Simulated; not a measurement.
# WC: pressure up to the limit of the methods, part 2 of 3

Aim: compress WC (NiAs type) step by step, far beyond the usual range, and follow pressure and electronic structure. The runs shown use LAPW, crystal datasets and norm-conserving. Companion runs by PAW are cited. Its runs: the reference run (LAPW); volume scaled by 1 (crystal datasets and norm-conserving); volume scaled by 0.94 (LAPW and crystal datasets); volume scaled by 0.88 (LAPW); volume scaled by 0.8 (LAPW); volume scaled by 0.72 (LAPW and norm-conserving); volume scaled by 0.64 (LAPW and crystal datasets); volume scaled by 0.55 (LAPW, crystal datasets and norm-conserving).

DFT PBE; a cell built from a prototype (NiAs type), not taken from measurement. «Crystal datasets» are all-electron PAW datasets made for this crystal.

## Step 5: Volume scaled by 0.94, LAPW

Input file input.yaml:

```yaml
crystal:
  lattice:
    - [2.8502585119, 0.0, 0.0]
    - [-1.4251292559, 2.4683962786, 0.0]
    - [0.0, 0.0, 5.6649149174]
  atoms:
    - { symbol: W, position: [0.0, 0.0, 0.0] }
    - { symbol: W, position: [0.0, 0.0, 0.5] }
    - { symbol: C, position: [0.3333333333, 0.6666666667, 0.25] }
    - { symbol: C, position: [0.6666666667, 0.3333333333, 0.75] }
kpoints:
  mp_grid: { grid: [10, 10, 6] }
scf:
  occupations: { method: fermi_dirac, width: 0.05 }
hamiltonian:
  xc: pbe
  pseudopotentials: { kind: all_electron, lapw: { basis_error: 0.001 } }
output:
  forces: true
  stress: true
  eigenvalues: true
  populations: true
```

Command:

```
dft run input.yaml --threads 1 --pin off --max-ram 3072MiB --backend cpu --events-out ev --progress --plain --runs-dir out
```

The program printed (excerpt; [...] marks lines left out):

```text
W: projections on atomic orbitals take those of the free atom 1s2 2s2 2p6 3s2 3p6 3d10 4s2 4p6 4d10 4f14 5s2 5p6 5d4 6s2, of charge +0.00 (hamiltonian.pseudopotentials.projection_atoms)
C: projections on atomic orbitals take those of the free atom 1s2 2s2 2p2, of charge +0.00 (hamiltonian.pseudopotentials.projection_atoms)
[...]
--- Stress (GPa, compression-positive) ---
       26.261363       0.000000      -0.000000
        0.000000      26.261363      -0.000000
       -0.000000      -0.000000      26.214825
  P = ⅓ Tr σ = 26.2459 GPa (262.459 kbar)
--- Band table (eV; the first three rows and the last of 56) ---
[...]
--- Löwdin populations: 4 sites ---
  site symbol       q [e]
     0      W     73.2194
     1      W     73.2194
     2      C      6.7149
     3      C      6.7149
  spilling = 0.000821 (of n_electrons = 160.000000)
```

Run time: 38 s. Hardware: 1 thread of Intel Xeon Platinum 8488C (Sapphire Rapids), shared host; peak memory 0.63 GiB.

This run gives: pressure 26.25 GPa; no gap.

## Step 6: Volume scaled by 0.94, crystal datasets

Edit input.yaml of step 5 so:

```diff
@@ -16,3 +16,3 @@
   xc: pbe
-  pseudopotentials: { kind: all_electron, lapw: { basis_error: 0.001 } }
+  pseudopotentials: { kind: all_electron, datasets: crystal }
 output:
@@ -21,2 +21 @@
   eigenvalues: true
-  populations: true
```

Command:

```
dft run input.yaml --threads 1 --pin off --max-ram 3072MiB --backend cpu --events-out ev --progress --plain --runs-dir out
```

The program printed (excerpt; [...] marks lines left out):

```text
[...]
band count auto-derived: 29 (N_el = 36.0; filled up to band 18; 22 by the electrons, moments and atoms)
[...]
[... 1 set-up line as earlier in the session ...]
Pseudopotential: W, paw, valence charge 28, recommended cutoff 360 eV (normal), Koelling and Harmon's equation, gaussian nucleus
Pseudopotential: C, paw, valence charge 4, recommended cutoff 360 eV (normal), Koelling and Harmon's equation, gaussian nucleus
[... 1 set-up line as earlier in the session ...]
[...]
  atom   3  C      0.00000000     0.00000000     0.00000000
  atom   4  C     -0.00000000    -0.00000000    -0.00000000
[...]
--- Stress (GPa, compression-positive) ---
       26.259551       0.000000      -0.000000
        0.000000      26.259551      -0.000000
       -0.000000      -0.000000      26.210145
  P = ⅓ Tr σ = 26.2431 GPa (262.431 kbar)
  It holds what live shells' own plane waves past their cutoff add
--- Band table (eV; the first three rows and the last of 56) ---
[... band rows left out ...]
[...]
```

Wall time 28 s (1 thread of Intel Xeon Platinum 8488C (Sapphire Rapids), shared host); peak memory 1.1 GiB.

Read from it: pressure 26.24 GPa; no gap.

## Step 7: Volume scaled by 0.88, LAPW

Edit input.yaml of step 6 so:

```diff
@@ -2,5 +2,5 @@
   lattice:
-    - [2.8502585119, 0.0, 0.0]
-    - [-1.4251292559, 2.4683962786, 0.0]
-    - [0.0, 0.0, 5.6649149174]
+    - [2.7812357297, 0.0, 0.0]
+    - [-1.3906178648, 2.4086207958, 0.0]
+    - [0.0, 0.0, 5.569819389]
   atoms:
@@ -16,3 +16,3 @@
   xc: pbe
-  pseudopotentials: { kind: all_electron, datasets: crystal }
+  pseudopotentials: { kind: all_electron, lapw: { basis_error: 0.001 } }
 output:
@@ -21 +21,2 @@
   eigenvalues: true
+  populations: true
```

Command:

```
dft run input.yaml --threads 1 --pin off --max-ram 3072MiB --backend cpu --events-out ev --progress --plain --runs-dir out
```

The program printed (excerpt; [...] marks lines left out):

```text
W: projections on atomic orbitals take those of the free atom 1s2 2s2 2p6 3s2 3p6 3d10 4s2 4p6 4d10 4f14 5s2 5p6 5d4 6s2, of charge +0.00 (hamiltonian.pseudopotentials.projection_atoms)
C: projections on atomic orbitals take those of the free atom 1s2 2s2 2p2, of charge +0.00 (hamiltonian.pseudopotentials.projection_atoms)
[...]
--- Stress (GPa, compression-positive) ---
       62.310048      -0.000000       0.000000
        0.000000      62.310048       0.000000
        0.000000       0.000000      62.262842
  P = ⅓ Tr σ = 62.2943 GPa (622.943 kbar)
--- Band table (eV; the first three rows and the last of 56) ---
[...]
--- Löwdin populations: 4 sites ---
  site symbol       q [e]
     0      W     73.2432
     1      W     73.2432
     2      C      6.6941
     3      C      6.6941
  spilling = 0.000784 (of n_electrons = 160.000000)
```

Run time: 48 s. Hardware: 1 thread of Intel Xeon Platinum 8488C (Sapphire Rapids), shared host; peak memory 0.6 GiB.

Result: pressure 62.29 GPa; no gap.

## Step 8: Volume scaled by 0.8, LAPW

Edit input.yaml of step 7 so:

```diff
@@ -2,5 +2,5 @@
   lattice:
-    - [2.7812357297, 0.0, 0.0]
-    - [-1.3906178648, 2.4086207958, 0.0]
-    - [0.0, 0.0, 5.569819389]
+    - [2.6849701279, 0.0, 0.0]
+    - [-1.342485064, 2.3252523392, 0.0]
+    - [0.0, 0.0, 5.4330676288]
   atoms:
```

Command:

```
dft run input.yaml --threads 1 --pin off --max-ram 3072MiB --backend cpu --events-out ev --progress --plain --runs-dir out
```

The program printed (excerpt; [...] marks lines left out):

```text
W: projections on atomic orbitals take those of the free atom 1s2 2s2 2p6 3s2 3p6 3d10 4s2 4p6 4d10 4f14 5s2 5p6 5d4 6s2, of charge +0.00 (hamiltonian.pseudopotentials.projection_atoms)
C: projections on atomic orbitals take those of the free atom 1s2 2s2 2p2, of charge +0.00 (hamiltonian.pseudopotentials.projection_atoms)
[...]
--- Stress (GPa, compression-positive) ---
      132.679571       0.000000       0.000000
        0.000000     132.679571       0.000000
        0.000000       0.000000     132.622592
  P = ⅓ Tr σ = 132.6606 GPa (1326.606 kbar)
--- Band table (eV; the first three rows and the last of 56) ---
[...]
--- Löwdin populations: 4 sites ---
  site symbol       q [e]
     0      W     73.2810
     1      W     73.2810
     2      C      6.6599
     3      C      6.6599
  spilling = 0.000739 (of n_electrons = 160.000000)
```

It took 38 s on 1 thread of Intel Xeon Platinum 8488C (Sapphire Rapids), shared host; peak memory 0.64 GiB.

In short: pressure 132.66 GPa; no gap.

## Step 9: Volume scaled by 0.72, LAPW

Edit input.yaml of step 8 so:

```diff
@@ -2,5 +2,5 @@
   lattice:
-    - [2.6849701279, 0.0, 0.0]
-    - [-1.342485064, 2.3252523392, 0.0]
-    - [0.0, 0.0, 5.4330676288]
+    - [2.5822465935, 0.0, 0.0]
+    - [-1.2911232968, 2.2362911488, 0.0]
+    - [0.0, 0.0, 5.2865349846]
   atoms:
```

Command:

```
dft run input.yaml --threads 1 --pin off --max-ram 3072MiB --backend cpu --events-out ev --progress --plain --runs-dir out
```

The program printed (excerpt; [...] marks lines left out):

```text
W: projections on atomic orbitals take those of the free atom 1s2 2s2 2p6 3s2 3p6 3d10 4s2 4p6 4d10 4f14 5s2 5p6 5d4 6s2, of charge +0.00 (hamiltonian.pseudopotentials.projection_atoms)
C: projections on atomic orbitals take those of the free atom 1s2 2s2 2p2, of charge +0.00 (hamiltonian.pseudopotentials.projection_atoms)
[...]
--- Stress (GPa, compression-positive) ---
      242.428480      -0.000000       0.000000
       -0.000000     242.428480       0.000000
        0.000000       0.000000     242.158890
  P = ⅓ Tr σ = 242.3386 GPa (2423.386 kbar)
--- Band table (eV; the first three rows and the last of 56) ---
[...]
--- Löwdin populations: 4 sites ---
  site symbol       q [e]
     0      W     73.3279
     1      W     73.3279
     2      C      6.6157
     3      C      6.6157
  spilling = 0.000705 (of n_electrons = 160.000000)
```

Run time: 49 s. Hardware: 1 thread of Intel Xeon Platinum 8488C (Sapphire Rapids), shared host; peak memory 0.65 GiB.

Read from it: pressure 242.34 GPa; no gap.

## Step 10: Volume scaled by 0.72, norm-conserving

Edit input.yaml of step 9 so:

```diff
@@ -16,3 +16,3 @@
   xc: pbe
-  pseudopotentials: { kind: all_electron, lapw: { basis_error: 0.001 } }
+  pseudopotentials: { kind: nc }
 output:
@@ -21,2 +21 @@
   eigenvalues: true
-  populations: true
```

Command:

```
dft run input.yaml --threads 1 --pin off --max-ram 3072MiB --backend cpu --events-out ev --progress --plain --runs-dir out
```

The program printed (excerpt; [...] marks lines left out):

```text
[...]
[... 4 set-up lines as earlier in the session ...]
[...]
Crystal: 4 atoms, lattice volume = 30.528 Å³
[...]
  atom   2  W      0.00000000    -0.00000000     0.00000000
  atom   3  C     -0.00000000     0.00000000     0.00000000
  atom   4  C      0.00000000    -0.00000000     0.00000000
[...]
--- Stress (GPa, compression-positive) ---
      244.570794      -0.000000       0.000000
        0.000000     244.570794       0.000000
        0.000000       0.000000     244.519380
  P = ⅓ Tr σ = 244.5537 GPa (2445.537 kbar)
--- Band table (eV; the first three rows and the last of 56) ---
[... band rows left out ...]
[...]
```

It took 6.2 s on 1 thread of Intel Xeon Platinum 8488C (Sapphire Rapids), shared host; peak memory 0.42 GiB.

This run gives: pressure 244.55 GPa; no gap.

## Step 11: Volume scaled by 0.64, LAPW

Edit input.yaml of step 10 so:

```diff
@@ -2,5 +2,5 @@
   lattice:
-    - [2.5822465935, 0.0, 0.0]
-    - [-1.2911232968, 2.2362911488, 0.0]
-    - [0.0, 0.0, 5.2865349846]
+    - [2.471372357, 0.0, 0.0]
+    - [-1.2356861785, 2.1402712434, 0.0]
+    - [0.0, 0.0, 5.130239559]
   atoms:
@@ -16,3 +16,3 @@
   xc: pbe
-  pseudopotentials: { kind: nc }
+  pseudopotentials: { kind: all_electron, lapw: { basis_error: 0.001 } }
 output:
@@ -21 +21,2 @@
   eigenvalues: true
+  populations: true
```

Command:

```
dft run input.yaml --threads 1 --pin off --max-ram 3072MiB --backend cpu --events-out ev --progress --plain --runs-dir out
```

The program printed (excerpt; [...] marks lines left out):

```text
W: projections on atomic orbitals take those of the free atom 1s2 2s2 2p6 3s2 3p6 3d10 4s2 4p6 4d10 4f14 5s2 5p6 5d4 6s2, of charge +0.00 (hamiltonian.pseudopotentials.projection_atoms)
C: projections on atomic orbitals take those of the free atom 1s2 2s2 2p2, of charge +0.00 (hamiltonian.pseudopotentials.projection_atoms)
[...]
--- Stress (GPa, compression-positive) ---
      417.111752       0.000000      -0.000000
       -0.000000     417.111752       0.000000
       -0.000000       0.000000     416.756039
  P = ⅓ Tr σ = 416.9932 GPa (4169.932 kbar)
--- Band table (eV; the first three rows and the last of 56) ---
[...]
--- Löwdin populations: 4 sites ---
  site symbol       q [e]
     0      W     73.3867
     1      W     73.3867
     2      C      6.5576
     3      C      6.5576
  spilling = 0.000697 (of n_electrons = 160.000000)
```

Wall time 49 s (1 thread of Intel Xeon Platinum 8488C (Sapphire Rapids), shared host); peak memory 0.66 GiB.

This run gives: pressure 416.99 GPa; no gap.

## Step 12: Volume scaled by 0.64, crystal datasets

Edit input.yaml of step 11 so:

```diff
@@ -16,3 +16,3 @@
   xc: pbe
-  pseudopotentials: { kind: all_electron, lapw: { basis_error: 0.001 } }
+  pseudopotentials: { kind: all_electron, datasets: crystal }
 output:
@@ -21,2 +21 @@
   eigenvalues: true
-  populations: true
```

Command:

```
dft run input.yaml --threads 1 --pin off --max-ram 3072MiB --backend cpu --events-out ev --progress --plain --runs-dir out
```

The program printed (excerpt; [...] marks lines left out):

```text
[...]
band count auto-derived: 29 (N_el = 36.0; filled up to band 18; 22 by the electrons, moments and atoms)
[...]
[... 1 set-up line as earlier in the session ...]
Pseudopotential: W, paw, valence charge 28, recommended cutoff 460 eV (normal), Koelling and Harmon's equation, gaussian nucleus
Pseudopotential: C, paw, valence charge 4, recommended cutoff 460 eV (normal), Koelling and Harmon's equation, gaussian nucleus
[... 1 set-up line as earlier in the session ...]
[...]
  atom   3  C     -0.00000000    -0.00000000     0.00000000
  atom   4  C     -0.00000000     0.00000000    -0.00000000
[...]
--- Stress (GPa, compression-positive) ---
      417.114979      -0.000000      -0.000000
        0.000000     417.114979       0.000000
       -0.000000       0.000000     416.757774
  P = ⅓ Tr σ = 416.9959 GPa (4169.959 kbar)
  It holds what live shells' own plane waves past their cutoff add
--- Band table (eV; the first three rows and the last of 56) ---
[... band rows left out ...]
[...]
```

It took 34 s on 1 thread of Intel Xeon Platinum 8488C (Sapphire Rapids), shared host; peak memory 1 GiB.

Result: pressure 417.00 GPa; no gap.

(Part 2 of 3 ends here.)
